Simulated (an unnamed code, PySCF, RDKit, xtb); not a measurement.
# Isomers of C4H10N2O, a sample narrowed down, part 2 of 3

Which of a sample of isomers of C4H10N2O is the most stable in the gas at 298.15 K, and what are its properties? The sample is small against all isomers, and the most stable one of this formula need not be in it.

xtb, the unnamed code and PySCF; isolated molecules.

## (6) After refinement

```tsv
label	spin	r2SCAN-D4/def2-SVP (kcal/mol)	B3LYP-D3(BJ)/def2-SVP, relaxed (kcal/mol)
c421a	singlet	0.0	0.0
c033a	singlet	2.3	0.9
c269a	singlet	2.7	2.5
c329a	singlet	8.1	7.2
c153b	singlet	8.7	7.8
c383a	singlet	9.2	7.9
```

c421a: Some bond lengths: C1–C2 1.536 Å, C2–C3 1.528 Å, C3–C4 1.538 Å, C1–N5 1.439 Å, C1–N6 1.455 Å, C1–O7 1.433 Å, C4–O7 1.426 Å, N5–H8 1.021 Å, N5–H9 1.021 Å, N6–H10 1.020 Å, N6–H11 1.020 Å, C2–H12 1.099 Å, C2–H13 1.103 Å, C3–H14 1.100 Å, C3–H15 1.099 Å, C4–H16 1.103 Å. Some angles: C1–C2–C3 101.8°, C2–C1–N5 112.5°, C2–C1–N6 110.2°, C2–C1–O7 103.9°, N5–C1–N6 111.7°, N5–C1–O7 111.3°, N6–C1–O7 107.0°, C2–C3–C4 102.1°, C3–C4–O7 106.6°, C1–O7–C4 110.8°.

c033a: Some bond lengths: C1–C2 1.533 Å, C2–C3 1.535 Å, C3–C4 1.548 Å, C1–N5 1.463 Å, C4–N6 1.433 Å, C1–O7 1.405 Å, C4–O7 1.452 Å, N5–H8 1.021 Å, N5–H9 1.021 Å, C1–H10 1.108 Å, C2–H11 1.101 Å, C2–H12 1.101 Å, C3–H13 1.099 Å, C3–H14 1.099 Å, C4–H15 1.101 Å, N6–H16 1.020 Å. Some angles: C1–C2–C3 101.8°, C2–C1–N5 110.1°, C2–C1–O7 104.2°, N5–C1–O7 109.5°, C2–C3–C4 104.6°, C3–C4–N6 111.5°, C3–C4–O7 105.2°, N6–C4–O7 114.4°, C1–O7–C4 108.8°, C1–C2–H11 113.2°.

c269a: Some bond lengths: C1–C2 1.532 Å, C2–C3 1.533 Å, C3–C4 1.540 Å, C1–N5 1.458 Å, C4–N6 1.435 Å, C1–O7 1.410 Å, C4–O7 1.450 Å, N5–H8 1.021 Å, N5–H9 1.021 Å, C1–H10 1.109 Å, C2–H11 1.100 Å, C2–H12 1.102 Å, C3–H13 1.098 Å, C3–H14 1.098 Å, C4–H15 1.102 Å, N6–H16 1.021 Å. Some angles: C1–C2–C3 101.1°, C2–C1–N5 110.0°, C2–C1–O7 104.9°, N5–C1–O7 109.1°, C2–C3–C4 103.4°, C3–C4–N6 112.7°, C3–C4–O7 105.1°, N6–C4–O7 112.3°, C1–O7–C4 111.2°, C1–C2–H11 112.9°.

c329a: Some bond lengths: C1–C2 1.542 Å, C2–C3 1.534 Å, C1–C4 1.565 Å, C1–N5 1.458 Å, C4–N6 1.421 Å, C3–O7 1.409 Å, C4–O7 1.434 Å, N5–H8 1.021 Å, N5–H9 1.020 Å, C1–H10 1.109 Å, C2–H11 1.100 Å, C2–H12 1.101 Å, C3–H13 1.100 Å, C3–H14 1.111 Å, C4–H15 1.108 Å, N6–H16 1.021 Å. Some angles: C1–C2–C3 103.3°, C2–C1–C4 103.4°, C2–C1–N5 111.2°, C4–C1–N5 110.6°, C2–C3–O7 104.7°, C1–C4–N6 112.9°, C1–C4–O7 105.6°, N6–C4–O7 112.9°, C3–O7–C4 106.7°, C1–C2–H11 113.5°.

## (7) Harmonic analysis of the finalists

The lowest few go on as finalists. In this search the thermal terms come from GFN2-xTB at its own nearest minimum. The first, c421a:

The input, start.xyz:

```xyz
17
c421a
C     -0.426656    -0.015903     1.115323
C      0.431041    -1.208441     1.564299
C      0.452342    -2.069973     0.303084
C      0.493521    -1.009151    -0.809955
N     -0.186850     1.162249     1.906006
N     -1.835082    -0.382831     1.111804
O     -0.043237     0.187582    -0.250561
H      0.797729     1.426204     1.851073
H     -0.719109     1.941990     1.516401
H     -2.219970    -0.269661     2.049918
H     -2.335973     0.252089     0.489441
H      0.003500    -1.711045     2.442572
H      1.441573    -0.852832     1.825805
H      1.300141    -2.768945     0.256377
H     -0.482485    -2.644628     0.242347
H     -0.092292    -1.308193    -1.695904
H      1.528303    -0.808296    -1.144216
```

Started as:

```bash
$ xtb start.xyz --gfn 2 --ohess tight
```

Output, shortened:

```text
[...]
         ::                     SUMMARY                     ::
         :::::::::::::::::::::::::::::::::::::::::::::::::::::
         :: total energy             -23.572685896578 Eh    ::
         :: gradient norm              0.000264655290 Eh/a0 ::
         :: HOMO-LUMO gap             10.719381368001 eV    ::
         ::.................................................::
         :: SCC energy               -23.822999838176 Eh    ::
         :: -> isotropic ES            0.047769089934 Eh    ::
         :: -> anisotropic ES         -0.000207190893 Eh    ::
         :: -> anisotropic XC          0.012379459410 Eh    ::
         :: -> dispersion             -0.010962591198 Eh    ::
         :: repulsion energy           0.250313941598 Eh    ::
         :: add. restraining           0.000000000000 Eh    ::
         :: total charge              -0.000000000000 e     ::
         :::::::::::::::::::::::::::::::::::::::::::::::::::::
[...]
          | TOTAL ENERGY              -23.572685896579 Eh   |
          | TOTAL ENTHALPY            -23.417952124321 Eh   |
          | TOTAL FREE ENERGY         -23.457543901039 Eh   |
          | GRADIENT NORM               0.000264649991 Eh/α |
[...]
```

## (8) Thermal terms of the finalists

As xtb prints them, at 298.15 K, with its own treatment of low modes:

```tsv
label	SMILES	spin	lowest mode (cm⁻¹)	zero-point (kcal/mol)	G − E (kcal/mol)
c421a	NC1(N)CCCO1	singlet	65	91.8	72.3
c033a	N[C@@H]1CC[C@H](N)O1	singlet	62	92.4	73.0
c269a	N[C@@H]1CC[C@@H](N)O1	singlet	60	92.0	72.4
c329a	N[C@@H]1CCO[C@@H]1N	singlet	43	92.2	72.7
c153b	N[C@@H]1CO[C@@H](N)C1	singlet	54	92.3	72.7
c383a	N[C@@H]1CO[C@H](N)C1	singlet	33	92.2	72.6
```

## (9) Energies at the top level

Each finalist gets a single point at CCSD(T)/def2-SVP + MP2/def2-TZVPP - MP2/def2-SVP.

c421a, CCSD(T)/def2-SVP:

The input, input.yaml:

```yaml
crystal:
  periodic: [false, false, false]
  atoms:
    - {symbol: C, position_ang: [-0.426656, -0.015903, 1.115323]}
    - {symbol: C, position_ang: [0.431041, -1.208441, 1.564299]}
    - {symbol: C, position_ang: [0.452342, -2.069973, 0.303084]}
    - {symbol: C, position_ang: [0.493521, -1.009151, -0.809955]}
    - {symbol: N, position_ang: [-0.186850, 1.162249, 1.906006]}
    - {symbol: "N", position_ang: [-1.835082, -0.382831, 1.111804]}
    - {symbol: O, position_ang: [-0.043237, 0.187582, -0.250561]}
    - {symbol: H, position_ang: [0.797729, 1.426204, 1.851073]}
    - {symbol: H, position_ang: [-0.719109, 1.941990, 1.516401]}
    - {symbol: H, position_ang: [-2.219970, -0.269661, 2.049918]}
    - {symbol: H, position_ang: [-2.335973, 0.252089, 0.489441]}
    - {symbol: H, position_ang: [0.003500, -1.711045, 2.442572]}
    - {symbol: H, position_ang: [1.441573, -0.852832, 1.825805]}
    - {symbol: H, position_ang: [1.300141, -2.768945, 0.256377]}
    - {symbol: H, position_ang: [-0.482485, -2.644628, 0.242347]}
    - {symbol: H, position_ang: [-0.092292, -1.308193, -1.695904]}
    - {symbol: H, position_ang: [1.528303, -0.808296, -1.144216]}
basis:
  gaussian: {orbitals: def2-SVP}
correlation: {method: ccsd_t, frozen_orbitals: {"N": 1, H: 0, O: 1, C: 1}}
```

Started as:

```bash
$ dft run input.yaml --threads 2 --pin off --max-ram 5220MiB --events-out events.jsonl --progress --plain --runs-dir runs
```

Output, shortened:

```text
Warning: RAYON_NUM_THREADS=2 ignored (pool sized by the plan → 2); use --threads N
Functional definition: HF
  name "HF"
[...]
1521 factors; integrals over basis functions are off by at most 1.5e-3 eV
[...]
mean field -9273.56539327 eV, -340.7972423542 hartree, gradient 1.4e-6 eV, S^2 0.000000; 0 other end points of the search recorded, 0 dependent functions left out
7 core orbitals not correlated: weight in the atoms' cores, before any rotation towards them, 1.000 or more for the frozen orbitals, at most 0.000 for the correlated occupied ones
reference -9273.56539327 eV, -340.7972423542 hartree; 21, 21 occupied and 120, 120 virtual orbitals, 1521 factors
second order -29.41274099 eV of doubles, -0.00000000 eV of singles
cycle   1  -30.29484474 eV  change   -8.8e-1 eV  update   1.1e-1
[...]
cycle   9  -31.15791381 eV  change    3.1e-6 eV  update   1.8e-5
perturbative correction -0.94706758 eV, -0.0348040916 hartree
Total energy: -9305.67037466 eV, -341.9770786588 hartree
```

Wall time 77 s (2 threads of Arm Neoverse V2, shared host); peak memory 1.5 GiB.

## (10) c421a at MP2/def2-TZVPP

input.yaml, as its differences from that of step 9:

```diff
@@ -21,3 +21,7 @@
 basis:
-  gaussian: {orbitals: def2-SVP}
-correlation: {method: ccsd_t, frozen_orbitals: {"N": 1, H: 0, O: 1, C: 1}}
+  gaussian:
+    orbitals: def2-TZVPP
+total_charge: 0
+correlation:
+  method: mp2
+  frozen_orbitals: {"N": 1, H: 0, O: 1, C: 1}
```

Started as:

```bash
$ dft run input.yaml --threads 2 --pin off --max-ram 5220MiB --events-out events.jsonl --progress --plain --runs-dir runs
```

Output, shortened:

```text
Warning: RAYON_NUM_THREADS=2 ignored (pool sized by the plan → 2); use --threads N
Functional definition: HF
  name "HF"
[...]
2136 factors; integrals over basis functions are off by at most 1.2e-3 eV
[...]
mean field -9284.16988045 eV, -341.1869500701 hartree, gradient 3.0e-6 eV, S^2 0.000000; 0 other end points of the search recorded, 0 dependent functions left out
7 core orbitals not correlated: weight in the atoms' cores, before any rotation towards them, 1.000 or more for the frozen orbitals, at most 0.000 for the correlated occupied ones
reference -9284.16988045 eV, -341.1869500701 hartree; 21, 21 occupied and 329, 329 virtual orbitals, 2136 factors
second order -36.49682607 eV of doubles, -0.00000000 eV of singles
Total energy: -9320.66670652 eV, -342.5281836896 hartree
```

It took 19 s on 2 threads of Arm Neoverse V2, shared host; peak memory 1.4 GiB.

## (11) c033a at CCSD(T)/def2-SVP

The input, input.yaml:

```yaml
basis:
  gaussian:
    orbitals: def2-SVP
crystal:
  periodic: [false, false, false]
  atoms:
    - symbol: C
      position_ang: [-0.280535, 0.590702, 1.119171]
    - symbol: C
      position_ang: [-0.060941, -0.446321, 2.226112]
    - symbol: C
      position_ang: [-0.122767, -1.763486, 1.440041]
    - symbol: C
      position_ang: [-0.947266, -1.424727, 0.174084]
    - symbol: N
      position_ang: [0.963938, 0.810275, 0.381095]
    - symbol: "N"
      position_ang: [-0.256569, -1.810410, -1.020861]
    - symbol: O
      position_ang: [-1.230951, -0.003977, 0.272030]
    - symbol: H
      position_ang: [0.787955, 1.466808, -0.380740]
    - symbol: H
      position_ang: [1.667941, 1.237942, 0.984378]
    - symbol: H
      position_ang: [-0.738772, 1.525752, 1.497167]
    - symbol: H
      position_ang: [0.884834, -0.305880, 2.771275]
    - symbol: H
      position_ang: [-0.886657, -0.374000, 2.950518]
    - symbol: H
      position_ang: [0.879003, -2.097408, 1.136904]
    - symbol: H
      position_ang: [-0.582373, -2.580020, 2.014279]
    - symbol: H
      position_ang: [-1.935908, -1.910390, 0.174356]
    - symbol: H
      position_ang: [-0.801897, -1.546692, -1.841427]
    - symbol: H
      position_ang: [0.624808, -1.295265, -1.065997]
correlation:
  method: ccsd_t
  frozen_orbitals: {"N": 1, H: 0, O: 1, C: 1}
```

Started as:

```bash
$ dft run input.yaml --threads 2 --pin off --max-ram 5220MiB --events-out events.jsonl --progress --plain --runs-dir runs
```

Output, shortened:

```text
Warning: RAYON_NUM_THREADS=2 ignored (pool sized by the plan → 2); use --threads N
Functional definition: HF
  name "HF"
[...]
1520 factors; integrals over basis functions are off by at most 1.3e-3 eV
[...]
mean field -9273.48377713 eV, -340.7942430165 hartree, gradient 1.1e-6 eV, S^2 0.000000; 0 other end points of the search recorded, 0 dependent functions left out
7 core orbitals not correlated: weight in the atoms' cores, before any rotation towards them, 1.000 or more for the frozen orbitals, at most 0.000 for the correlated occupied ones
reference -9273.48377713 eV, -340.7942430165 hartree; 21, 21 occupied and 120, 120 virtual orbitals, 1520 factors
second order -29.41382633 eV of doubles, -0.00000000 eV of singles
cycle   1  -30.29543185 eV  change   -8.8e-1 eV  update   1.1e-1
[...]
cycle   9  -31.16538379 eV  change    3.1e-6 eV  update   1.8e-5
perturbative correction -0.94947026 eV, -0.0348923885 hartree
Total energy: -9305.59863118 eV, -341.9744421347 hartree
```

It took 78 s on 2 threads of Arm Neoverse V2, shared host; peak memory 1.4 GiB.

## (12) Free energies and the winner

Energies in kcal/mol from c421a; G adds the thermal terms to the CCSD(T)/def2-SVP + MP2/def2-TZVPP - MP2/def2-SVP energy. The columns left of the relaxed level are at the tight-binding geometries.

```tsv
label	SMILES	spin	GFN2-xTB	HF/STO-3G	r2SCAN-D4/def2-SVP	B3LYP-D3(BJ)/def2-SVP	HF/def2-SVP	MP2/def2-SVP	CCSD(T)/def2-SVP + MP2/def2-TZVPP - MP2/def2-SVP	G	share at equilibrium	T1
c421a	NC1(N)CCCO1	singlet	0.0	0.0	0.0	0.0	0.0	0.0	0.0	0.0	88.2 %	0.010
c033a	N[C@@H]1CC[C@H](N)O1	singlet	2.1	1.0	2.3	0.9	1.9	1.9	0.6	1.3	9.6 %	0.010
c269a	N[C@@H]1CC[C@@H](N)O1	singlet	3.7	3.4	2.7	2.5	2.7	3.6	2.1	2.2	2.2 %	0.010
c329a	N[C@@H]1CCO[C@@H]1N	singlet	8.9	7.3	8.1	7.2	8.9	9.2	7.2	7.6	< 0.1 %	0.010
c153b	N[C@@H]1CO[C@@H](N)C1	singlet	6.4	6.4	8.7	7.8	9.2	9.5	7.4	7.9	< 0.1 %	0.010
c383a	N[C@@H]1CO[C@H](N)C1	singlet	7.1	6.6	9.2	7.9	8.2	10.1	8.2	8.5	< 0.1 %	0.009
```

Lowest found: c421a, `NC1(N)CCCO1`, a singlet. Some bond lengths: C1–C2 1.536 Å, C2–C3 1.528 Å, C3–C4 1.538 Å, C1–N5 1.439 Å, C1–N6 1.455 Å, C1–O7 1.433 Å, C4–O7 1.426 Å, N5–H8 1.021 Å, N5–H9 1.021 Å, N6–H10 1.020 Å, N6–H11 1.020 Å, C2–H12 1.099 Å, C2–H13 1.103 Å, C3–H14 1.100 Å, C3–H15 1.099 Å, C4–H16 1.103 Å. Some angles: C1–C2–C3 101.8°, C2–C1–N5 112.5°, C2–C1–N6 110.2°, C2–C1–O7 103.9°, N5–C1–N6 111.7°, N5–C1–O7 111.3°, N6–C1–O7 107.0°, C2–C3–C4 102.1°, C3–C4–O7 106.6°, C1–O7–C4 110.8°.

```xyz
17

C    -0.4267   -0.0159    1.1153
C     0.4310   -1.2084    1.5643
C     0.4523   -2.0700    0.3031
C     0.4935   -1.0092   -0.8100
N    -0.1868    1.1622    1.9060
N    -1.8351   -0.3828    1.1118
O    -0.0432    0.1876   -0.2506
H     0.7977    1.4262    1.8511
H    -0.7191    1.9420    1.5164
H    -2.2200   -0.2697    2.0499
H    -2.3360    0.2521    0.4894
H     0.0035   -1.7110    2.4426
H     1.4416   -0.8528    1.8258
H     1.3001   -2.7689    0.2564
H    -0.4825   -2.6446    0.2423
H    -0.0923   -1.3082   -1.6959
H     1.5283   -0.8083   -1.1442
```

## (13) Density, orbitals and dipole (PBE0/def2-SVPD)

The input, input.yaml:

```yaml
crystal:
  periodic: [false, false, false]
  atoms:
    - symbol: C
      position_ang: [-0.426656, -0.015903, 1.115323]
    - symbol: C
      position_ang: [0.431041, -1.208441, 1.564299]
    - symbol: C
      position_ang: [0.452342, -2.069973, 0.303084]
    - symbol: C
      position_ang: [0.493521, -1.009151, -0.809955]
    - symbol: "N"
      position_ang: [-0.186850, 1.162249, 1.906006]
    - symbol: "N"
      position_ang: [-1.835082, -0.382831, 1.111804]
    - symbol: O
      position_ang: [-0.043237, 0.187582, -0.250561]
    - symbol: H
      position_ang: [0.797729, 1.426204, 1.851073]
    - symbol: H
      position_ang: [-0.719109, 1.941990, 1.516401]
    - symbol: H
      position_ang: [-2.219970, -0.269661, 2.049918]
    - symbol: H
      position_ang: [-2.335973, 0.252089, 0.489441]
    - symbol: H
      position_ang: [0.003500, -1.711045, 2.442572]
    - symbol: H
      position_ang: [1.441573, -0.852832, 1.825805]
    - symbol: H
      position_ang: [1.300141, -2.768945, 0.256377]
    - symbol: H
      position_ang: [-0.482485, -2.644628, 0.242347]
    - symbol: H
      position_ang: [-0.092292, -1.308193, -1.695904]
    - symbol: H
      position_ang: [1.528303, -0.808296, -1.144216]
basis:
  gaussian: {orbitals: def2-SVPD}
hamiltonian: {xc: pbe0}
output: {forces: true, orbitals: {seedname: orbitals}}
```

Started as:

```bash
$ dft run input.yaml --threads 2 --pin off --max-ram 5220MiB --events-out events.jsonl --progress --plain --runs-dir runs
```

Output, shortened:

```text
Warning: RAYON_NUM_THREADS=2 ignored (pool sized by the plan → 2); use --threads N
Functional definition: PBE0
  name "PBE0"
[...]
1851 factors; their error is unknown
[...]
mean field -9321.55467962 eV, -342.5608160993 hartree, gradient 4.2e-5 eV, S^2 0.000000; 0 other end points of the search recorded, 0 dependent functions left out
[...]
reference -9321.55471690 eV, -342.5608174692 hartree; 28, 28 occupied and 195, 195 virtual orbitals, 1851 factors
[...]
Atom 12 at     1.441573    -0.852832     1.825805 Å, force    -0.072050    -0.009353    -0.015872 eV/Å
Atom 13 at     1.300141    -2.768945     0.256377 Å, force    -0.057755     0.067652     0.002624 eV/Å
Atom 14 at    -0.482485    -2.644628     0.242347 Å, force     0.064767    -0.004961    -0.010209 eV/Å
Atom 15 at    -0.092292    -1.308193    -1.695904 Å, force     0.015214     0.066133     0.097889 eV/Å
Atom 16 at     1.528303    -0.808296    -1.144216 Å, force    -0.098946     0.020120     0.055498 eV/Å
Dipole moment:     0.102253     0.016068     0.034252 e Å
```

Run time: 12 s. Hardware: 2 threads of Arm Neoverse V2, shared host; peak memory 0.74 GiB.

(Part 2 of 3 ends here.)
